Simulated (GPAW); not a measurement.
Write an ASE script for GPAW 26.7.0 that does the following.

```
Task                : band structure
Functional          : PBEsol
Potentials or basis : PAW data sets generated in the run's folder for this functional
Cutoff              : 800 eV
Basis               : pw
k mesh              : 8 × 8 × 5
Occupations         : fermi-dirac, width 0.05 eV
Spin                : no spin polarisation
Maxiter             : 150
Band path           : GMKGALHA,LM,KH
Band points         : 60
```

Crystal: Ta2C.

```
Ta C
1.0
     3.10590    0.00000    0.00000
    -1.55295    2.68979    0.00000
     0.00000    0.00000    4.94640
Ta C
2 1
Direct
  0.66667 0.33333 0.74799
  0.33333 0.66667 0.25201
  0.00000 0.00000 0.00000
```

The input as run:

run.py

```python
from ase import Atoms
from ase.dft.bandgap import bandgap
from ase.io import write
from ase.units import GPa
from gpaw import GPAW, PW, setup_paths

setup_paths.insert(0, '.')

atoms = Atoms(['Ta', 'Ta', 'C'],
              cell=[[3.1059, 0.0, 0.0],
                    [-1.55295, 2.6897883016, 0.0],
                    [0.0, 0.0, 4.9464]],
              scaled_positions=[[0.6666666667, 0.3333333333, 0.74799],
                                [0.3333333333, 0.6666666667, 0.25201],
                                [0.0, 0.0, 0.0]],
              pbc=True)

calc = GPAW(mode=PW(800),
            xc='PBEsol',
            kpts={'size': (8, 8, 5), 'gamma': True},
            occupations={'name': 'fermi-dirac', 'width': 0.05},
            nbands=29,
            convergence={'density': 1e-05, 'energy': 1e-05},
            maxiter=150,
            txt='gpaw.txt')
atoms.calc = calc
energy = atoms.get_potential_energy()
forces = atoms.get_forces()
stress = atoms.get_stress()
calc.write('gs.gpw')
write('result.traj', atoms)
print(f'Energy: {energy:.6f} eV')
print('Forces (eV/A):')
print(forces.round(4))
print('Stress (GPa):', (stress / GPa).round(3))
print('Fermi level:', round(calc.get_fermi_level(), 4), 'eV')
print(f'Gap: {bandgap(calc)[0]:.4f} eV, direct: {bandgap(calc, direct=True)[0]:.4f} eV')

path = atoms.cell.bandpath('GMKGALHA,LM,KH', npoints=60, eps=1e-4)
bs_calc = calc.fixed_density(kpts=path, symmetry='off', nbands=42,
                             convergence={'bands': 'CBM+6.0', 'eigenstates': 1e-6}, txt='bands.txt')
bs = bs_calc.band_structure()
bs.write('bs.json')
print(f'Gap on the path: {bandgap(bs_calc)[0]:.4f} eV')
```

Potentials or basis: PAW data sets generated in the run's folder for this functional, pw.

Command:

```console
$ gpaw-setup -f PBEsol C Ta
$ OMP_NUM_THREADS=1 python run.py
```

Results of the run:

```yaml
Pressure: -2.5 GPa
Largest_force: 0.098 eV/Å
Band_gap_along_the_path: none (metal or under the smearing width)
```

Caveat: spin-orbit coupling is left out, which moves the levels of the heavy elements.

Wall time 86 s on 1 thread of Arm Neoverse V2, with other jobs on the host, peak memory 0.36 GiB.
